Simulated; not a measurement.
# LaP: band gap under strain, part 2 of 2

Plane waves, PAW. Earlier steps stand in the parts before.

## 5. +4.5 % shear in the xy plane: PBE

It is orthorhombic, Immm (No. 71); a = 4.200 Å, b = 4.391 Å, c = 6.075 Å in the conventional setting, 28.01 Å³ an atom. Around La lie 6 P at 3.04 Å; around P lie 6 La at 3.04 Å.

input.yaml reads:

```yaml
crystal:
  lattice:
    - [0.0677350037, 3.0374441133, 3.0374441133]
    - [3.0374441133, 0.0677350037, 3.0374441133]
    - [3.1051791171, 3.1051791171, 1.0e-10]
  atoms:
    - { symbol: La, position: [0.0, 0.0, 0.0] }
    - { symbol: P, position: [0.5, 0.5, 0.5] }
kpoints:
  mp_grid: { grid: [8, 8, 8] }
  band_path:
    path:
      - [0.0, 0.0, 0.0]
      - [0.5, 0.0, 0.5]
      - [0.625, 0.25, 0.625]
      - [0.375, 0.375, 0.75]
      - [0.5, 0.5, 0.5]
      - [0.5, 0.25, 0.75]
    npoints: 1
hamiltonian:
  xc: pbe
scf:
  occupations: { method: fermi_dirac, width: 0.02 }
  n_extra_bands: 4
output:
  forces: true
  stress: true
  eigenvalues: true
  write_density: true
  write_potential: true
  elf: true
  volumetric_format: npy
```

The run is started by

```sh
> dft run input.yaml --threads 4 --pin off --max-ram 3686MiB --backend cpu --events-out ev --progress --plain --runs-dir out
```

Log:

```text
Warning: RAYON_NUM_THREADS=4 ignored (pool sized by the plan → 4); use --threads N
scf.n_extra_bands = 4 over 8 filled bands (N_el = 16.0): the run solves 12 bands
Engine: dft, x86_64-unknown-linux-gnu
Pseudopotentials: kind: paw
Pseudopotential: La, paw, valence charge 11, recommended cutoff 420 eV (normal), La.paw
Pseudopotential: P, paw, valence charge 5, recommended cutoff 420 eV (normal), P.paw
Functional definition: PBE
  parameter kappa = 0.804
  parameter beta = 0.06672455060314922
  exchange = pbe_x(kappa = kappa, mu = beta*pi^2/3)
  correlation = pbe_c(beta = beta)
Crystal: 2 atoms, lattice volume = 56.019 Å³
Basis set: ecut = 420 eV, 1091 PW (Γ), exchange–correlation on 60×60×60 points (8 copies of the dense FFT grid, shifted against one another)
Bands: 12, of which v1, the nominal top of the filled ones, is band 8 counted from 1 (7 counted from 0)
Symmetry: 8 space group operations
Space group: Immm (ITA 71), of the structure as read, at distance tolerance 3.8e-5 Å
k-points: 95 of 512
Non-local potential: La, projectors of the file, l = 0: 3, l = 1: 2, l = 2: 2, l = 3: 3
Non-local potential: P, projectors of the file, l = 0: 2, l = 1: 2, l = 2: 2
PAW form: soft (Blöchl's): semilocal exchange-correlation on the pseudo side does not see the compensation charge
PAW one-centre angular grid: La, 590 points (default); XC on 64 Gauss nodes
PAW one-centre angular grid: P, 110 points (default); XC on 64 Gauss nodes
Initial density: superposition of atomic densities (neutral atoms: chi_scale 0, normalization atom), corrected by the library's trained network
Initial wavefunctions: pseudopotential atomic-orbital guess
Functional: x = pbe(κ = 0.804, μ = 0.2195149727645171), c = pbe(β = 0.06672455060314922)
SCF iter   1: F=—  HF=-7008.945493 eV  |F-HF|=—  |Δ(HF+E_count)|=         —  Δρ=9.85e-4  dr2=1.14e-3  ethr=1.77e-3  ⟨swp⟩=5.3  Hψ=6285  notcnv=0
preconditioner: auto → none  [insulator: Δε(μ)=0.072 eV  Ē_g=10.886 eV  σ=0.020 eV  W_gap=0.64  n_scr=14 (ndim 8)  ℏωp=18.6 eV  f_vac=0.000  D(μ)=0.18/eV (n_scr^D=0)  ε∞_Penn≈3.9]
SCF iter   2: F=—  HF=-7008.944665 eV  |F-HF|=—  |Δ(HF+E_count)|=   8.27e-4  Δρ=6.17e-4  dr2=4.05e-4  ethr=7.13e-6  ⟨swp⟩=3.1  Hψ=3375  notcnv=0
SCF iter   3: F=—  HF=-7008.944572 eV  |F-HF|=—  |Δ(HF+E_count)|=   9.35e-5  Δρ=2.22e-4  dr2=8.44e-6  ethr=2.53e-6  ⟨swp⟩=2.0  Hψ=1902  notcnv=0
SCF iter   4: F=—  HF=-7008.944597 eV  |F-HF|=—  |Δ(HF+E_count)|=   2.53e-5  Δρ=5.59e-5  dr2=1.12e-6  ethr=5.28e-8  ⟨swp⟩=2.0  Hψ=1886  notcnv=0
SCF iter   5: F=—  HF=-7008.944598 eV  |F-HF|=—  |Δ(HF+E_count)|=   1.40e-6  Δρ=1.98e-5  dr2=1.56e-7  ethr=7.00e-9  ⟨swp⟩=2.7  Hψ=1934  notcnv=0
SCF iter   6: F=-7008.944598 eV  HF=-7008.944598 eV  |F-HF|=2.00e-9  |Δ(HF+E_count)|=   2.91e-8  Δρ=7.55e-6  dr2=1.60e-8  ethr=6.25e-10  ⟨swp⟩=9.0  Hψ=7871  notcnv=0
SCF 1 converged in 6 iterations: F = -7008.944598 eV  dr2 = 1.60e-8
NSCF: frozen V_eff on 6 k-points
SCF converged after 6 iterations
Free energy (F): -7008.944598 eV
Harris-Foulkes:  -7008.944598 eV  (|F-HF|=2.00e-9)
Internal energy: -7008.944355 eV  (E = F + TS)
E sigma→0 (E₀):  -7008.944476 eV
Entropy (-TS):   -0.000244 eV (-0.122 meV/atom)
Fermi energy:    8.723510 eV
--- Per-component energies (eV) ---
  E_band       = -42.441354
  E_kinetic    = 260.503395
  E_local      = -400.576296  (includes V_loc(G=0)·N_el)
  E_nonlocal   = 129.753717
  E_hartree    = 123.772549
  E_xc         = -200.714067
  E_vxc        = -208.091824  (∫ρ·V_xc dr)
  E_paw        = -5986.069672  (= ΣΔE_a)
  E_vpaw       = -71.576935  (= ΣTr[D̂ρ^β])
  E_aug_tail   = 0.000003  (compensation charges beyond the density's cutoff)
  E_ewald      = -935.613983
  E_smearing   = -0.000244  (= −TS)
  E_closure    = -0.000000  (closes the sum)
  Σ components = -7008.944598   (vs F -7008.944598, Δ=0.00e0)
--- Forces (eV/Å), atoms counted from 1 ---
  atom   1  La     0.00000000     0.00000000     0.00000000
  atom   2  P     -0.00000000     0.00000000    -0.00000000
  max |Σ_I F_I| component: 7.89e-31 eV/Å
--- Stress (GPa, compression-positive) ---
       -0.739290      -1.503809      -0.000000
       -1.503809      -0.739290      -0.000000
       -0.000000      -0.000000      -0.801263
  P = ⅓ Tr σ = -0.7599 GPa (-7.599 kbar)
--- Band table (eV; the first three rows and the last of 95) ---
  k-point 0: bands = ["-23.1468", "-6.6796", "-6.6686", "-6.6539", "-0.4152", "8.7110", "8.7810", "8.8740", "10.3076", "10.4647", "10.7001", "11.2328"]
  k-point 1: bands = ["-23.1410", "-6.7750", "-6.6771", "-6.6612", "-0.2234", "8.0707", "8.3507", "8.4958", "10.4174", "10.6309", "10.8696", "11.3898"]
  k-point 2: bands = ["-23.1271", "-6.9983", "-6.6887", "-6.6786", "0.2471", "6.9539", "7.6950", "7.8755", "10.5913", "11.0221", "11.1803", "11.5627"]
  k-point 94: bands = ["-23.0909", "-7.1218", "-6.8714", "-6.8214", "-0.0356", "7.7698", "8.4677", "8.6677", "8.6701", "11.4871", "11.5182", "11.5793"]
```

Run time: 3.2 s. Hardware: 4 threads of an x86-64 CPU, shared host; peak memory 0.43 GiB.

PBE: no gap; the band counted as the lowest empty one dips 0.20 eV below the top of the last filled one.

Levels at the named points, in eV from the top of band v (v: the last filled band by count, c: the next):

```tsv
point	v−1	v	c	c+1
Γ	-0.09	0.00	1.43	1.59
X	-0.32	-0.31	-0.20	2.61
U	-1.19	-1.07	1.20	2.53
K	-1.19	-0.92	1.12	2.54
L	-1.81	-1.60	2.21	2.48
W	-1.16	-1.16	1.99	1.99
```

The maps below are laid out on this run's own conventional cell (a, b, c = 4.200, 4.391, 6.075 Å).

Density in a lattice plane of the grid's cell (edges 4.20 and 6.07 Å, at 0.000 of the third edge), which holds La and P.

Ten even steps from ' ' (0.03 e/Å³) to '@' (1.66 e/Å³):
```
%%@@@@##--..          ..--##@@@@
@@@@%%==..              ..==%%@@
**++--::                  ::--++
::....                      ....
....                          ..
......                      ....
--::::..                  ..::::
====--::..              ..::--==
..::----::..          ..::----::
  ..----::..          ..::----..
..::----::..          ..::----::
====--::..              ..::--==
--::::..                  ..::::
......                      ....
....                          ..
::....                      ....
**++--::                  ::--++
@@@@%%==..              ..==%%@@
%%@@@@##--..          ..--##@@@@
%%%%@@%%--..          ..--%%@@%%
```
Columns run along the first of these edges and rows up along the second, over one cell in 16 and 20 even steps from the bottom left corner. Atoms in the plane (fractional): La at (0.00, 0.00), P at (0.00, 0.50).

ELF in the same plane.

Values, 12 rows by 8 columns:
```
0.56 0.82 0.54 0.05 0.09 0.05 0.54 0.82
0.77 0.58 0.11 0.04 0.08 0.04 0.11 0.58
0.29 0.24 0.17 0.11 0.09 0.11 0.17 0.24
0.82 0.80 0.68 0.31 0.10 0.31 0.68 0.80
0.39 0.77 0.81 0.46 0.11 0.46 0.81 0.77
0.02 0.44 0.83 0.50 0.12 0.50 0.83 0.44
0.39 0.77 0.81 0.46 0.11 0.46 0.81 0.77
0.82 0.80 0.68 0.31 0.10 0.31 0.68 0.80
0.29 0.24 0.17 0.11 0.09 0.11 0.17 0.24
0.77 0.58 0.11 0.04 0.08 0.04 0.11 0.58
0.56 0.82 0.54 0.05 0.09 0.05 0.54 0.82
0.02 0.62 0.71 0.07 0.09 0.07 0.71 0.62
```
Columns run along the first of these edges and rows up along the second, over one cell in 8 and 12 even steps from the bottom left corner. Atoms in the plane (fractional): La at (0.00, 0.00), P at (0.00, 0.50).

Both are smooth fields of the valence electrons: close to the nuclei they are not physical.

Outside the cores ELF peaks at 0.85 in the shell around P, 0.9 Å from P.

## 6. +4.5 % shear in the xy plane: r2SCAN

input.yaml: that of step 5 with these lines changed.

```diff
@@ -20,3 +20,3 @@
 hamiltonian:
-  xc: pbe
+  xc: r2scan
 scf:
@@ -28,5 +28 @@
   eigenvalues: true
-  write_density: true
-  write_potential: true
-  elf: true
-  volumetric_format: npy
```

The run is started by

```sh
> dft run input.yaml --threads 4 --pin off --max-ram 3686MiB --backend cpu --events-out ev --progress --plain --runs-dir out
```

Log, cut to the lines that bear on the results:

```text
Warning: RAYON_NUM_THREADS=4 ignored (pool sized by the plan → 4); use --threads N
scf.n_extra_bands = 4 over 8 filled bands (N_el = 16.0): the run solves 12 bands
[...]
[... 4 set-up lines as earlier in the session ...]
[...]
Crystal: 2 atoms, lattice volume = 56.019 Å³
Basis set: ecut = 500 eV, 1425 PW (Γ), exchange–correlation on 128×128×144 points (64 copies of the dense FFT grid, shifted against one another)
Bands: 12, of which v1, the nominal top of the filled ones, is band 8 counted from 1 (7 counted from 0)
[... 2 set-up lines as earlier in the session ...]
k-points: 95 of 512
[...]
SCF iter   1: F=—  HF=-7027.445559 eV  |F-HF|=—  |Δ(HF+E_count)|=         —  Δρ=7.82e-3  dr2=6.44e-2  dr2_τ=7.51e-3  ethr=1.77e-3  ⟨swp⟩=5.4  Hψ=6461  notcnv=0
[...]
SCF iter   6: F=-7027.473476 eV  HF=-7027.473476 eV  |F-HF|=4.93e-9  |Δ(HF+E_count)|=   4.83e-8  Δρ=6.73e-6  dr2=3.25e-8  dr2_τ=1.93e-9  ethr=6.25e-10  ⟨swp⟩=8.1  Hψ=7009  notcnv=0
[...]
NSCF: frozen V_eff on 6 k-points
SCF converged after 6 iterations
Free energy (F): -7027.473476 eV
[...]
E sigma→0 (E₀):  -7027.473385 eV
Entropy (-TS):   -0.000182 eV (-0.091 meV/atom)
Fermi energy:    8.821338 eV
[...]
--- Forces (eV/Å), atoms counted from 1 ---
  atom   1  La     0.00000000     0.00000000    -0.00000000
  atom   2  P      0.00000000     0.00000000     0.00000000
[...]
--- Stress (GPa, compression-positive) ---
       -0.098374      -1.646832      -0.000000
       -1.646832      -0.098374      -0.000000
       -0.000000      -0.000000      -0.159535
  P = ⅓ Tr σ = -0.1188 GPa (-1.188 kbar)
--- Band table (eV; the first three rows and the last of 95) ---
  k-point 0: bands = ["-24.2534", "-7.3547", "-7.3458", "-7.3343", "-0.8614", "8.6570", "8.7353", "8.8375", "10.5164", "10.6750", "10.9146", "11.5105"]
[...]
```

Wall time 6.8 s (4 threads of an x86-64 CPU, shared host); peak memory 0.59 GiB.

r2SCAN leaves no gap to speak of (0.006 eV).

Stress along x, y, z: -0.10, -0.10, -0.16 GPa (compression positive); off the diagonal xy, xz, yz: -1.65, 0.00, 0.00 GPa.

## 7. +4.5 % shear in the xy plane: HSE06

input.yaml: that of step 6 with these lines changed.

```diff
@@ -9,3 +9,3 @@
 kpoints:
-  mp_grid: { grid: [8, 8, 8] }
+  mp_grid: { grid: [6, 6, 6] }
   band_path:
@@ -20,3 +20,3 @@
 hamiltonian:
-  xc: r2scan
+  xc: hse06
 scf:
```

The run is started by

```sh
> dft run input.yaml --threads 4 --pin off --max-ram 3686MiB --backend cpu --events-out ev --progress --plain --runs-dir out
```

Log, cut to the lines that bear on the results:

```text
Warning: output.stress: scf.convergence.dr2_threshold = 1e-7 eV (the SCF's general default) is looser than the 2e-10 eV advised for a printed stress (1e-10 eV for each atom of the cell: 2). What an SCF threshold leaves in a stress goes as its square root, and in the free energy as the [...]
Warning: output.stress: scf.exx.energy_threshold = 1e-6 eV is looser than the 2e-8 eV advised for a stress under a hybrid functional (1e-8 eV for each atom of the cell: 2). Every SCF of the exchange loop can meet its threshold on dr2 while the loop round them stops early: no threshold on [...]
Warning: RAYON_NUM_THREADS=4 ignored (pool sized by the plan → 4); use --threads N
scf.n_extra_bands = 4 over 8 filled bands (N_el = 16.0): the run solves 12 bands
[...]
[... 4 set-up lines as earlier in the session ...]
[...]
Crystal: 2 atoms, lattice volume = 56.019 Å³
Basis set: ecut = 420 eV, 1091 PW (Γ), exchange–correlation on 60×60×60 points (8 copies of the dense FFT grid, shifted against one another)
[...]
hybrid outer 2: dexx = +1.478e-6 eV, tail = 1.61e-8 eV, Δε = 3.89e-3 eV (about 1.10e-4 eV left of the loop's levels)
NSCF: frozen V_eff on 6 k-points
hybrid SCF converged: 2 outer / 11 inner (+8 warm-up), last move |dexx| = 1.48e-6 eV, tail = 1.61e-8 eV
Stability not checked: this state was not tested for a lower state beside it, because the functional holds exact exchange (a hybrid, or Hartree-Fock), whose exchange loop this test does not read (fock_operator; see scf.lower_state_search)
Free energy (F): -7014.189655 eV
Frozen-core exchange: fock
[...]
E sigma→0 (E₀):  -7014.189465 eV
Entropy (-TS):   -0.000381 eV (-0.190 meV/atom)
Fermi energy:    8.752559 eV
[...]
--- Forces (eV/Å), atoms counted from 1 ---
  atom   1  La    -0.00000000     0.00000000     0.00000000
  atom   2  P      0.00000000     0.00000000     0.00000000
[...]
--- Stress (GPa, compression-positive) ---
       -0.948454      -1.735761      -0.000000
       -1.735761      -0.948454      -0.000000
       -0.000000      -0.000000      -1.012001
  P = ⅓ Tr σ = -0.9696 GPa (-9.696 kbar)
--- Band table (eV; the first three rows and the last of 46) ---
  k-point 0: bands = ["-25.9755", "-8.3604", "-8.3494", "-8.3359", "-1.8331", "8.5439", "8.6303", "8.7521", "10.6038", "10.7723", "11.0286", "11.6098"]
[...]
```

Wall time 2.9 min (4 threads of an x86-64 CPU, shared host); peak memory 1.9 GiB.

HSE06 gives an indirect gap of 0.03 eV, from Γ to (-0.50, -0.50, 0.00); the least direct gap is 0.39 eV.

## 8. Gaps side by side

What follows sums up all 2 parts.

Least gap in eV (negative: overlap):

| state | PBE | r2SCAN | HSE06 |
| --- | --- | --- | --- |
| +4.4 % biaxial strain in x and y, z held | 0.00 | 0.21 | 0.30 |
| +4.5 % shear in the xy plane | -0.20 | 0.01 | 0.03 |

What this shows: Under +4.4 % biaxial strain in x and y, z held PBE gives no gap, or under 0.02 eV, while HSE06 has one. Spin-orbit coupling is left out of the table, though the cell holds La (Z = 57); in an element this heavy it can shift bands and gaps by tenths of an eV.
